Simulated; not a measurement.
**Sn3Se2S: what a guessed cell relaxes into**

Where does this trial cell of Sn3Se2S go when cell and atoms are let free, and does the end survive a random kick?

Computed with an electronic-structure code (DFT PBE, scalar-relativistic, plane waves, PAW, unless a step's input says otherwise).

2 further runs of the same task are left out: 1 that didn't finish, 1 set aside as unsound or not needed. Runs told in other sessions of the task aren't counted.

**1. The structure to begin with**

It takes space group P-3m1 (No. 164, trigonal). Conventional cell: a = 4.238 Å, b = 4.238 Å, c = 10.372 Å, α = 90.00°, β = 90.00°, γ = 120.00°. Sn (site symmetry -3m) is surrounded by 6 Se at 3.02 Å. Around Sn (site symmetry 3m) lie 3 S at 2.94 Å and 3 Se at 3.02 Å. Around Se (site symmetry 3m) lie 6 Sn at 3.02 Å. S (site symmetry -3m) has 6 Sn at 2.94 Å in its first shell of neighbours.

Coordinates:

```cif
data_structure
_symmetry_space_group_name_H-M 'P-3m1'
_symmetry_Int_Tables_number 164
_cell_length_a 4.2375
_cell_length_b 4.2375
_cell_length_c 10.3723
_cell_angle_alpha 90.000
_cell_angle_beta 90.000
_cell_angle_gamma 120.000
_cell_volume 161.30
loop_
_atom_site_label
_atom_site_type_symbol
_atom_site_symmetry_multiplicity
_atom_site_Wyckoff_symbol
_atom_site_fract_x
_atom_site_fract_y
_atom_site_fract_z
_atom_site_occupancy
Sn1 Sn 1 a 0.00000 0.00000 0.00000 1
Sn2 Sn 2 d 0.33333 0.66667 0.65773 1
Se1 Se 2 d 0.66667 0.33333 0.82891 1
S1 S 1 b 0.00000 0.00000 0.50000 1
```

The start is the relaxed end of an invented cell (made as: elements ordered on the sites of the SnSe type, S/Se on Se (P-3m1, No. 164)), taken up again for a closer look.

**2. A first look at the guess**

input.yaml

```yaml
crystal:
  lattice:
    - [4.237548, 0.0, 0.0]
    - [-2.118774, 3.6698242, 0.0]
    - [0.0, 0.0, 10.3723161]
  atoms:
    - { symbol: Sn, position: [0.0, 0.0, 0.0] }
    - { symbol: Sn, position: [0.3333333, 0.6666667, 0.657731] }
    - { symbol: Sn, position: [0.6666667, 0.3333333, 0.342269] }
    - { symbol: Se, position: [0.6666667, 0.3333333, 0.82891] }
    - { symbol: Se, position: [0.3333333, 0.6666667, 0.17109] }
    - { symbol: S, position: [0.0, 0.0, 0.5] }
basis:
  ecutwfc: 420
kpoints:
  mp_grid: { grid: [6, 6, 2] }
hamiltonian:
  xc: pbe
scf:
  occupations: { method: gaussian, width: 0.1 }
  lower_state_search: "off"
output:
  forces: true
  stress: true
  eigenvalues: true
```

The run is started by

```bash
$ dft run input.yaml --threads 4 --pin off --max-ram 8192MiB --backend cpu --events-out ev --progress --plain --runs-dir out
```

Standard output (excerpt; [...] marks lines left out):

```text
[...]
SCF converged after 7 iterations
Free energy (F): -29915.427848 eV
[...]
E sigma→0 (E₀):  -29915.427841 eV
Entropy (-TS):   -0.000015 eV (-0.002 meV/atom)
Fermi energy:    8.899371 eV
[...]
--- Forces (eV/Å), atoms counted from 1 ---
  atom   1  Sn     0.00000000    -0.00000000     0.00000000
  atom   2  Sn    -0.00000000    -0.00000000     0.00591896
  atom   3  Sn    -0.00000000     0.00000000    -0.00591896
  atom   4  Se    -0.00000000     0.00000000    -0.01613135
  atom   5  Se     0.00000000    -0.00000000     0.01613135
  atom   6  S      0.00000000    -0.00000000     0.00000000
[...]
--- Stress (GPa, compression-positive) ---
       -0.355820       0.000000       0.000000
        0.000000      -0.355820       0.000000
        0.000000       0.000000      -0.288682
  P = ⅓ Tr σ = -0.3334 GPa (-3.334 kbar)
--- Band table (eV; the first three rows and the last of 14) ---
[...]
```

Wall time 1.1 s (4 threads of Intel Xeon 6975P-C (Granite Rapids), shared host); peak memory 0.61 GiB.

From the probe: pressure -0.3 GPa, largest force 0.02 eV/Å, gap on this mesh 0.49 eV. The relaxation goes to the converged mesh at once.

**3. Final relaxation**

input.yaml, as its differences from that of step 2:

```diff
@@ -15,3 +15,3 @@
 kpoints:
-  mp_grid: { grid: [6, 6, 2] }
+  mp_grid: { grid: [12, 12, 4] }
 hamiltonian:
@@ -19,4 +19,3 @@
 scf:
-  occupations: { method: gaussian, width: 0.1 }
-  lower_state_search: "off"
+  occupations: { method: gaussian, width: 0.02 }
 output:
@@ -25 +24,6 @@
   eigenvalues: true
+relax:
+  adjacent_minimum: "off"
+  f_tol: 0.01
+  max_steps: 80
+  cell: { stress_tol: 0.05 }
```

The run is started by

```bash
$ dft run input.yaml --threads 4 --pin off --max-ram 8192MiB --backend cpu --events-out ev --progress --plain --runs-dir out
```

Standard output (excerpt; [...] marks lines left out):

```text
Warning: RAYON_NUM_THREADS=4 ignored (pool sized by the plan → 4); use --threads N
[...]
Pseudopotentials: kind: paw
Pseudopotential: Sn, paw, valence charge 14, recommended cutoff 420 eV (normal), Sn.paw
Pseudopotential: Se, paw, valence charge 16, recommended cutoff 420 eV (normal), Se.paw
Pseudopotential: S, paw, valence charge 6, recommended cutoff 420 eV (normal), S.paw
Functional definition: PBE
[...]
Crystal: 6 atoms, lattice volume = 161.300 Å³
[...]
    - [4.237547989748603, 0.0, 0.0]
    - [-2.1187739948743016, 3.6698242088779702, 0.0]
    - [0.0, 0.0, 10.3723161]
  atoms:
    - { symbol: Sn, position: [0.0, 0.0, 0.0] }
    - { symbol: Sn, position: [0.3333333333333333, 0.6666666666666666, 0.657731] }
    - { symbol: Sn, position: [0.6666666666666666, 0.3333333333333333, 0.34226900000000005] }
    - { symbol: Se, position: [0.6666666666666666, 0.3333333333333333, 0.8289100000000001] }
    - { symbol: Se, position: [0.3333333333333333, 0.6666666666666666, 0.17109] }
    - { symbol: S, position: [0.0, 0.0, 0.5] }
```

It took 9.6 s on 4 threads of Intel Xeon 6975P-C (Granite Rapids), shared host; peak memory 0.85 GiB.

The steps of the relaxation:

```
step  E - E(step 1) (eV/cell)  largest force component (eV/Å)  pressure (GPa)  volume (Å³)
   1                   0.0000                          0.0074           -0.02       161.30
   2                   0.0000                          0.0074           -0.02       161.30
```

Step 1 is the start. Step 2 repeats the geometry before it on a plane-wave basis chosen anew for that cell, so its energy need not be comparable with the rows above.

|  | before | after | change |
| --- | --- | --- | --- |
| a (Å) | 4.238 | 4.238 | 0.0 % |
| b (Å) | 4.238 | 4.238 | 0.0 % |
| c (Å) | 10.372 | 10.372 | 0.0 % |
| volume (Å³/atom) | 26.88 | 26.88 | 0.0 % |
| shortest distance (Å) | 2.943 | 2.943 | 0.0 % |
| space group (0.01 Å) | P-3m1 | P-3m1 | same |

The run keeps the 12 symmetry operations of the start, so it could not have lowered the symmetry.

**4. Kick test: the unmoved cell on a coarse mesh**

input.yaml

```yaml
crystal:
  lattice:
    - [2.1187739949, -3.6698242089, 0.0]
    - [-6.3563219846, -3.6698242089, 0.0]
    - [0.0, 0.0, -10.3723161]
  atoms:
    - { symbol: Sn, position: [0.0, 0.0, 0.0] }
    - { symbol: Sn, position: [0.5, 0.5, 0.0] }
    - { symbol: Sn, position: [0.5, 0.8333333333, 0.342269] }
    - { symbol: Sn, position: [1.0, 0.3333333333, 0.342269] }
    - { symbol: Sn, position: [1.0, 0.6666666667, 0.657731] }
    - { symbol: Sn, position: [0.5, 0.1666666667, 0.657731] }
    - { symbol: Se, position: [1.0, 0.6666666667, 0.17109] }
    - { symbol: Se, position: [0.5, 0.1666666667, 0.17109] }
    - { symbol: Se, position: [0.5, 0.8333333333, 0.82891] }
    - { symbol: Se, position: [1.0, 0.3333333333, 0.82891] }
    - { symbol: S, position: [0.0, 0.0, 0.5] }
    - { symbol: S, position: [0.5, 0.5, 0.5] }
basis:
  ecutwfc: 420
kpoints:
  mp_grid: { grid: [4, 2, 2] }
hamiltonian:
  xc: pbe
scf:
  occupations: { method: gaussian, width: 0.1 }
  lower_state_search: "off"
output:
  forces: true
  stress: true
  eigenvalues: true
```

The run is started by

```bash
$ dft run input.yaml --threads 4 --pin off --max-ram 8192MiB --backend cpu --events-out ev --progress --plain --runs-dir out
```

Standard output (excerpt; [...] marks lines left out):

```text
[...]
SCF converged after 8 iterations
Free energy (F): -59830.893140 eV
[...]
E sigma→0 (E₀):  -59830.893104 eV
Entropy (-TS):   -0.000072 eV (-0.006 meV/atom)
Fermi energy:    8.888366 eV
[...]
--- Forces (eV/Å), atoms counted from 1 ---
  atom   1  Sn     0.00000000     0.00000000     0.00000000
  atom   2  Sn     0.00000000     0.00000000     0.00000000
  atom   3  Sn    -0.00067920    -0.00039213     0.00293045
[...]
  atom   5  Sn     0.00067920     0.00039213    -0.00293045
  atom   6  Sn     0.00067920     0.00039213    -0.00293045
  atom   7  Se    -0.00505377    -0.00291780    -0.01551512
  atom   8  Se    -0.00505377    -0.00291780    -0.01551512
[...]
--- Stress (GPa, compression-positive) ---
       -0.736118      -0.062517       0.129527
       -0.062517      -0.663930       0.074783
        0.129527       0.074783      -0.724643
  P = ⅓ Tr σ = -0.7082 GPa (-7.082 kbar)
--- Band table (eV; the first three rows and the last of 12) ---
[...]
```

It took 3.2 s on 4 threads of Intel Xeon 6975P-C (Granite Rapids), shared host; peak memory 1.1 GiB.

The cell holds 12 atoms, 2 times the relaxed one.

(Continued in part 2 of 3.)
